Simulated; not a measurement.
# BeS: the cost of one run

The runs shown are made with an electronic-structure code. Linear response, PAW datasets, plane waves. All values are calculated for a non-magnetic cell, which may be hypothetical.

## Step 1: The system as given

The cell was relaxed beforehand with PBEsol.

The symmetry is P6_3mc (No. 186, hexagonal); conventional cell a = 3.411 Å, c = 5.624 Å, 14.17 Å³ an atom. Be has 4 S at 2.09–2.10 Å; S has 4 Be at 2.09–2.10 Å.

The structure in full:

```cif
data_structure
_symmetry_space_group_name_H-M 'P 1'
_symmetry_Int_Tables_number 1
_cell_length_a 3.4114
_cell_length_b 3.4114
_cell_length_c 5.6244
_cell_angle_alpha 90.000
_cell_angle_beta 90.000
_cell_angle_gamma 120.000
_cell_volume 56.69
loop_
_atom_site_label
_atom_site_type_symbol
_atom_site_fract_x
_atom_site_fract_y
_atom_site_fract_z
_atom_site_occupancy
Be1 Be 0.33333 0.66667 0.00054 1
Be2 Be 0.66667 0.33333 0.50054 1
S1 S 0.33333 0.66667 0.37446 1
S2 S 0.66667 0.33333 0.87446 1
```

## Step 2: Zone-centre modes, PBEsol

File input.yaml:

```yaml
crystal:
  lattice:
    - [3.4114375525, 0.0, 0.0]
    - [-1.7057187763, 2.9543915839, 0.0]
    - [0.0, 0.0, 5.6243762608]
  atoms:
    - { symbol: Be, position: [0.3333333333, 0.6666666667, 0.0005417812] }
    - { symbol: Be, position: [0.6666666667, 0.3333333333, 0.5005417812] }
    - { symbol: S, position: [0.3333333333, 0.6666666667, 0.3744582188] }
    - { symbol: S, position: [0.6666666667, 0.3333333333, 0.8744582188] }
kpoints:
  mp_grid: { grid: [9, 9, 4] }
hamiltonian:
  xc: pbesol
scf:
  occupations: { method: fixed }
phonons:
  method: dfpt
  dielectric: true
  qpoints: [[0, 0, 0]]
  rigid_motions: translations
```

On the command line:

```bash
> dft run input.yaml --threads 2 --pin off --max-ram 2211MiB --backend cpu --events-out ev --progress --plain --runs-dir out
```

What time and memory should one allow on 2 threads of Arm Neoverse V1, shared host?

About 40 s, with a peak of 0.57 GiB.
